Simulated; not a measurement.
# In2TeS: further runs on a relaxed guess, part 3 of 4

Aim: for this structure of In2TeS, see whether it has a gap, which orbitals make up the states near it and how charge is shared, tighten the relaxation, compute its phonons and repeat the electronic structure at other levels of theory.

DFT PBE, scalar-relativistic, plane waves, PAW.

## 5. Force constants and dispersion

The input, input.yaml:

```yaml
crystal:
  lattice:
    - [8.4112339534, 0.0, 0.0]
    - [0.0, 4.2222856926, 0.0]
    - [0.0, 0.0, 6.4275885857]
  atoms:
    - { symbol: In, position: [0.25, 0.5, 0.0807060377] }
    - { symbol: In, position: [0.75, 0.5, 0.9192939623] }
    - { symbol: In, position: [0.0, 0.0, 0.5] }
    - { symbol: In, position: [0.5, 0.0, 0.5] }
    - { symbol: Te, position: [0.5, 0.0, 0.0] }
    - { symbol: Te, position: [0.0, 0.0, 0.0] }
    - { symbol: S, position: [0.25, 0.5, 0.483136354] }
    - { symbol: S, position: [0.75, 0.5, 0.516863646] }
basis:
  ecutwfc: 420
kpoints:
  mp_grid: { grid: [6, 10, 6] }
hamiltonian:
  xc: pbe
scf:
  occupations: { method: fermi_dirac, width: 0.15 }
output:
  eigenvalues: true
phonons:
  method: dfpt
  eigenvectors: true
  qmesh: [1, 2, 1]
  temperatures: { t_max: 1000, t_step: 100 }
  qpath:
    path:
      - [[0.0, 0.0, 0.0], [0.5, 0.0, 0.0], [0.5, 0.5, 0.0], [0.0, 0.5, 0.0], [0.0, 0.0, 0.0], [0.0, 0.0, 0.5], [0.5, 0.0, 0.5], [0.5, 0.5, 0.5], [0.0, 0.5, 0.5], [0.0, 0.0, 0.5]]
      - [[0.5, 0.0, 0.0], [0.5, 0.0, 0.5]]
      - [[0.0, 0.5, 0.0], [0.0, 0.5, 0.5]]
      - [[0.5, 0.5, 0.0], [0.5, 0.5, 0.5]]
    npoints: 8
```

Command:

```bash
dft run input.yaml --threads 4 --pin off --max-ram 8192MiB --backend cpu --events-out ev --progress --plain --runs-dir out
```

Standard output:

```text
Warning: RAYON_NUM_THREADS=4 ignored (pool sized by the plan → 4); use --threads N
band count auto-derived: 60 (N_el = 96.0; filled up to band 48; 58 by the electrons, moments and atoms)
Engine: dft, x86_64-unknown-linux-gnu
Pseudopotentials: kind: paw
Pseudopotential: In, paw, valence charge 13, recommended cutoff 420 eV (normal), In.paw
Pseudopotential: Te, paw, valence charge 16, recommended cutoff 420 eV (normal), Te.paw
Pseudopotential: S, paw, valence charge 6, recommended cutoff 420 eV (normal), S.paw
Functional definition: PBE
  parameter kappa = 0.804
  parameter beta = 0.06672455060314922
  exchange = pbe_x(kappa = kappa, mu = beta*pi^2/3)
  correlation = pbe_c(beta = beta)
Crystal: 8 atoms, lattice volume = 228.273 Å³
Basis set: ecut = 420 eV, 4439 PW (Γ), exchange–correlation on 120×60×90 points (8 copies of the dense FFT grid, shifted against one another)
Bands: 60, of which v1, the nominal top of the filled ones, is band 48 counted from 1 (47 counted from 0)
Symmetry: 8 space group operations
k-points: 96 of 360
Non-local potential: In, projectors of the file, l = 0: 2, l = 1: 2, l = 2: 2, l = 3: 2
Non-local potential: Te, projectors of the file, l = 0: 2, l = 1: 2, l = 2: 2, l = 3: 2
Non-local potential: S, projectors of the file, l = 0: 2, l = 1: 2, l = 2: 2
PAW form: soft (Blöchl's): semilocal exchange-correlation on the pseudo side does not see the compensation charge
PAW one-centre angular grid: In, 590 points (default); XC on 64 Gauss nodes
PAW one-centre angular grid: Te, 590 points (default); XC on 64 Gauss nodes
PAW one-centre angular grid: S, 110 points (default); XC on 64 Gauss nodes
Initial density: superposition of atomic densities (neutral atoms: chi_scale 0, normalization atom), corrected by the library's trained network
Initial wavefunctions: pseudopotential atomic-orbital guess
Functional: x = pbe(κ = 0.804, μ = 0.2195149727645171), c = pbe(β = 0.06672455060314922)
SCF iter   1: F=—  HF=-38158.047120 eV  |F-HF|=—  |Δ(HF+E_count)|=         —  Δρ=1.47e-3  dr2=8.16e-3  ethr=1.77e-3  ⟨swp⟩=8.1  Hψ=23914  notcnv=0  defer=10
preconditioner: auto → LDOS  [metal: Δε(μ)=0.014 eV  Ē_g=13.386 eV  σ=0.150 eV  W_gap=0.02  n_scr=52 (ndim 8)  ℏωp=21.4 eV  f_vac=0.016  D(μ)=3.12/eV (n_scr^D=12)  β→1.0]
SCF iter   2: F=—  HF=-38158.042566 eV  |F-HF|=—  |Δ(HF+E_count)|=   4.55e-3  Δρ=1.20e-3  dr2=2.51e-3  ethr=8.50e-6  ⟨swp⟩=2.0  Hψ=10948  notcnv=0  defer=6
SCF iter   3: F=—  HF=-38158.041501 eV  |F-HF|=—  |Δ(HF+E_count)|=   1.06e-3  Δρ=2.66e-4  dr2=1.86e-4  ethr=2.62e-6  ⟨swp⟩=2.0  Hψ=9378  notcnv=0  defer=6
SCF iter   4: F=—  HF=-38158.041466 eV  |F-HF|=—  |Δ(HF+E_count)|=   3.53e-5  Δρ=7.23e-5  dr2=1.36e-5  ethr=1.94e-7  ⟨swp⟩=2.0  Hψ=9380  notcnv=0  defer=6
SCF iter   5: F=—  HF=-38158.041468 eV  |F-HF|=—  |Δ(HF+E_count)|=   2.48e-6  Δρ=2.27e-5  dr2=1.51e-6  ethr=1.41e-8  ⟨swp⟩=2.0  Hψ=9460  notcnv=0  defer=6
SCF iter   6: F=—  HF=-38158.041426 eV  |F-HF|=—  |Δ(HF+E_count)|=   4.22e-5  Δρ=5.71e-6  dr2=9.70e-8  ethr=1.57e-9  ⟨swp⟩=2.0  Hψ=9471  notcnv=0  defer=6
SCF iter   7: F=—  HF=-38158.041426 eV  |F-HF|=—  |Δ(HF+E_count)|=   4.26e-8  Δρ=1.52e-6  dr2=6.86e-9  ethr=1.01e-10  ⟨swp⟩=2.0  Hψ=9382  notcnv=0  defer=6
SCF iter   8: F=—  HF=-38158.041426 eV  |F-HF|=—  |Δ(HF+E_count)|=   2.87e-9  Δρ=2.83e-7  dr2=1.34e-10  ethr=7.15e-12  ⟨swp⟩=2.0  Hψ=9459  notcnv=0  defer=6
SCF iter   9: F=—  HF=-38158.041426 eV  |F-HF|=—  |Δ(HF+E_count)|=  4.37e-11  Δρ=5.98e-8  dr2=1.06e-11  ethr=1.00e-12  ⟨swp⟩=1.0  Hψ=5724  notcnv=0  defer=6
SCF iter  10: F=-38158.041426 eV  HF=-38158.041426 eV  |F-HF|=7.28e-12  |Δ(HF+E_count)|=  7.28e-12  Δρ=1.34e-8  dr2=3.09e-13  ethr=1.00e-12  ⟨swp⟩=7.8  Hψ=26492  notcnv=0
SCF 1 converged in 10 iterations: F = -38158.041426 eV  dr2 = 3.09e-13
phonons: the bands overlap, so this run is a metal and interpolates without the dipole-dipole term. If the crystal is really an insulator or semiconductor, its LO-TO splitting is missing
NSCF: frozen V_eff on 96 k-points
NSCF: frozen V_eff on 120 k-points
DFPT response loops at q = (0, 0, 0) (fractional): preconditioner auto → Kerker (q_TF=auto, 2.362 Å⁻¹) (partly filled bands, converged f_vac=0.014); β = 1.00, the filter's whole step (`scf.mixing.beta` (0.50) is not read by the response loops under this deck's `scf.mixing.preconditioner`; to damp them name `kerker` or `kerker_dos`, under which they read `scf.mixing.beta`, and type it under 1.00, their step now; both keys bind the ground state too); Broyden in place of MSR1
NSCF: frozen V_eff on 240 k-points
DFPT response loops at q = (0, -0.5, 0) (fractional): mixed as the last ones told, above
SCF converged after 10 iterations
Free energy (F): -38158.041426 eV
Harris-Foulkes:  -38158.041426 eV  (|F-HF|=7.28e-12)
Internal energy: -38157.810860 eV  (E = F + TS)
E sigma→0 (E₀):  -38157.926143 eV
Entropy (-TS):   -0.230567 eV (-28.821 meV/atom)
Fermi energy:    8.077696 eV
--- Per-component energies (eV) ---
  E_band       = -734.126578
  E_kinetic    = 1535.470672
  E_local      = -7983.633417  (includes V_loc(G=0)·N_el)
  E_nonlocal   = 904.655710
  E_hartree    = 3779.712833
  E_xc         = -1303.019594
  E_vxc        = -778.152381  (∫ρ·V_xc dr)
  E_paw        = -27137.955027  (= ΣΔE_a)
  E_vpaw       = -1971.892576  (= ΣTr[D̂ρ^β])
  E_aug_tail   = -0.000267  (compensation charges beyond the density's cutoff)
  E_ewald      = -7953.041769
  E_smearing   = -0.230567  (= −TS)
  E_closure    = 0.000000  (closes the sum)
  Σ components = -38158.041426   (vs F -38158.041426, Δ=0.00e0)
--- Band table (eV; the first three rows and the last of 96) ---
  k-point 0: bands = ["-29.0169", "-29.0168", "-29.0147", "-29.0133", "-28.9788", "-28.9780", "-28.9740", "-28.9739", "-28.9668", "-28.9664", "-6.8037", "-6.7353", "-6.6907", "-6.6526", "-6.6478", "-6.6246", "-6.5937", "-6.5860", "-6.5782", "-6.5761", "-6.3626", "-6.3410", "-6.2858", "-6.2775", "-6.2775", "-6.2666", "-6.2664", "-6.2652", "-6.2475", "-6.2453", "-4.8226", "-4.2587", "-3.3699", "-3.3318", "1.4946", "2.5253", "3.4660", "3.7852", "4.4369", "4.9402", "5.0461", "5.3767", "6.1650", "6.2316", "6.2887", "6.3050", "6.3108", "6.8467", "8.6457", "9.6583", "10.5050", "10.6446", "10.7874", "11.5345", "11.6349", "12.0548", "13.0363", "13.3660", "13.9913", "14.1373"]
  k-point 1: bands = ["-29.0169", "-29.0168", "-29.0147", "-29.0133", "-28.9788", "-28.9780", "-28.9740", "-28.9739", "-28.9668", "-28.9664", "-6.7959", "-6.7355", "-6.6912", "-6.6523", "-6.6476", "-6.6248", "-6.5930", "-6.5867", "-6.5787", "-6.5757", "-6.3630", "-6.3365", "-6.2858", "-6.2776", "-6.2774", "-6.2668", "-6.2665", "-6.2655", "-6.2475", "-6.2447", "-4.7712", "-4.2708", "-3.4552", "-3.3336", "1.4448", "2.2809", "3.2205", "4.2992", "4.7304", "4.7767", "5.1076", "5.5291", "6.0554", "6.0754", "6.2059", "6.2699", "6.8654", "7.0889", "8.7606", "9.6981", "10.2526", "10.3394", "10.7338", "11.5094", "11.6564", "12.0607", "12.3287", "12.6628", "13.7264", "13.7684"]
  k-point 2: bands = ["-29.0169", "-29.0168", "-29.0147", "-29.0133", "-28.9788", "-28.9780", "-28.9740", "-28.9739", "-28.9668", "-28.9663", "-6.7774", "-6.7384", "-6.6921", "-6.6517", "-6.6474", "-6.6253", "-6.5915", "-6.5881", "-6.5795", "-6.5750", "-6.3641", "-6.3275", "-6.2858", "-6.2777", "-6.2773", "-6.2677", "-6.2664", "-6.2661", "-6.2476", "-6.2435", "-4.6298", "-4.3195", "-3.6364", "-3.3373", "1.3365", "1.9333", "3.2082", "4.0821", "5.2317", "5.2344", "5.2792", "5.8300", "5.8450", "6.1873", "6.3048", "6.4937", "6.9039", "7.7128", "9.1245", "9.3812", "10.0152", "10.1274", "10.6278", "11.2077", "11.2827", "11.3779", "11.7002", "11.9001", "13.0001", "13.1926"]
  k-point 95: bands = ["-29.0173", "-29.0173", "-29.0125", "-29.0125", "-28.9784", "-28.9784", "-28.9743", "-28.9743", "-28.9659", "-28.9659", "-6.7681", "-6.7681", "-6.7231", "-6.7231", "-6.6046", "-6.6046", "-6.5959", "-6.5959", "-6.5803", "-6.5803", "-6.3450", "-6.3450", "-6.3109", "-6.3109", "-6.2807", "-6.2807", "-6.2733", "-6.2733", "-6.2313", "-6.2313", "-4.0305", "-4.0305", "-3.0189", "-3.0189", "1.8365", "1.8365", "2.2507", "2.2507", "4.8777", "4.8777", "4.8782", "4.8782", "5.3012", "5.3012", "5.7041", "5.7041", "7.6555", "7.6555", "8.3927", "8.3927", "10.3110", "10.3110", "10.3440", "10.3440", "12.3887", "12.3887", "12.5090", "12.5090", "13.0515", "13.0515"]
--- Phonons (Γ-DFPT): 12 representative perturbations + reference (Σ response iterations 40) ---
  ASR residual: 1.281e-4 → 0.000e0 eV/Å²; symmetrization residual: 1.016e-5 eV/Å²
  ASR residual per site (eV/Å²): 2.28e-5 2.28e-5 1.43e-5 1.43e-5 2.20e-5 2.20e-5 1.28e-4 1.28e-4
  Γ frequencies (cm⁻¹): 0.00 0.00 0.00 16.35 16.80 33.65 39.79 52.71 64.47 69.68 70.72 78.86 86.32 88.80 95.76 96.22 98.59 103.47 117.68 119.71 122.53 126.05 211.55 218.41
--- Phonons (arbitrary-q DFPT): 2 irreducible q on the 1×2×1 mesh ---
  q = [0.0000, 0.0000, 0.0000] (star 1, of the zone-centre solve; hermiticity 4.28e-6, symmetrization 9.56e-13): -0.00 -0.00 -0.00 16.35 16.80 33.65 39.79 52.71 64.47 69.68 70.72 78.86 86.32 88.80 95.76 96.22 98.59 103.47 117.68 119.71 122.53 126.05 211.55 218.41
  q = [0.0000, -0.5000, 0.0000] (star 1, 12 solved perturbations in 1296 linear systems a pass and spin channel, the states on 120 of 360 k-point pairs; hermiticity 4.89e-6, symmetrization 5.49e-13): 32.98 34.31 35.46 39.37 41.26 45.00 48.53 50.64 62.39 70.63 85.89 90.39 91.47 93.73 98.01 104.03 120.21 121.63 125.31 126.68 140.51 141.85 212.94 219.59
  sum rule: each row above includes the acoustic sum rule's correction from the zone centre's row sums; it moved no ω² by more than (1.04 cm⁻¹)²
  mesh force constants: q→R imaginary residual 0.00e0; ASR residual 1.281e-4 → 0.000e0 eV/Å²; symmetrization residual 2.952e-15 eV/Å²
  interpolated dispersion: 100 rows × 24 modes
  density of states and harmonic sums: on the 8×16×10 q-mesh, interpolated from the force constants of a 1×2×1 supercell (no non-analytic term)
  largest difference from the sums on the solved wave vectors: F 2.91e-1 eV, S 4.21e-4 and C_V 1.29e-4 eV/K
  zero-point energy: 0.133653 eV/cell   skipped modes (ω ≤ 0): 3   left out of the sums: 9.77e-5 of the cell's modes: C_V's classical limit lies that fraction below 3 k_B per atom; for a crystal, a wire or a layer, F and S can be off by more, and a phonons.interpolated_qmesh denser along its periods is the remedy for the sampling
```

Run time: 20 min. Hardware: 4 threads of Intel Xeon Platinum 8259CL at 2.50GHz (Skylake/Cascade Lake), shared host; peak memory 4.5 GiB.

Frequencies at the path's corners, from the force constants of the 1×2×1 mesh (cm⁻¹):

```
point                                                                        frequencies
    X    25 25 30 30 47 47 59 59 61 61 69 69 87 87 92 92 101 101 114 114 122 122 215 215
    S  36 36 38 38 50 50 64 64 73 73 74 74 91 91 103 103 124 124 127 127 134 134 216 216
    Y   33 34 36 39 41 45 48 51 62 71 86 90 92 94 98 104 120 122 125 127 140 142 213 220
    Z    13 14 14 25 40 50 50 58 62 65 66 72 77 81 96 96 101 103 118 119 123 126 213 217
    U    30 30 42 42 58 58 59 59 60 60 63 63 83 83 88 88 101 101 114 114 122 122 215 215
    R  36 36 49 49 62 62 65 65 73 73 74 74 75 75 104 104 124 124 127 127 134 134 216 216
    T   35 36 37 37 43 55 57 61 62 74 74 84 92 94 99 102 118 122 126 127 140 141 214 219
```

Phonon density of states in bins of 10 cm⁻¹:

bin centre (cm⁻¹), share of modes (%) and a bar:
```
        5        0.0 
       15        0.6 ##
       25        2.5 #######
       35       10.0 ############################
       45        9.8 ############################
       55        9.1 ##########################
       65        7.5 #####################
       75        8.2 #######################
       85       10.7 ##############################
       95        7.1 ####################
      105        5.6 ################
      115        7.5 #####################
      125        8.6 ########################
      135        4.2 ############
      145        0.2 #
      155        0.0 
      165        0.0 
      175        0.0 
      185        0.0 
      195        0.0 
      205        0.0 
      215        8.3 #######################
      225        0.0
```

phthermo.tsv, divided by the number of atoms:

```csv
T (K),F_vib (meV),S (k_B),C_V (k_B)
0,16.7,0.00,0.00
100,5.2,2.90,2.56
200,-28.8,4.80,2.87
300,-75.6,5.98,2.94
400,-130.9,6.83,2.97
500,-192.8,7.50,2.98
600,-259.8,8.04,2.98
700,-331.1,8.50,2.99
800,-406.1,8.90,2.99
900,-484.3,9.25,2.99
1000,-565.4,9.57,2.99
```

(Continued in part 4 of 4.)
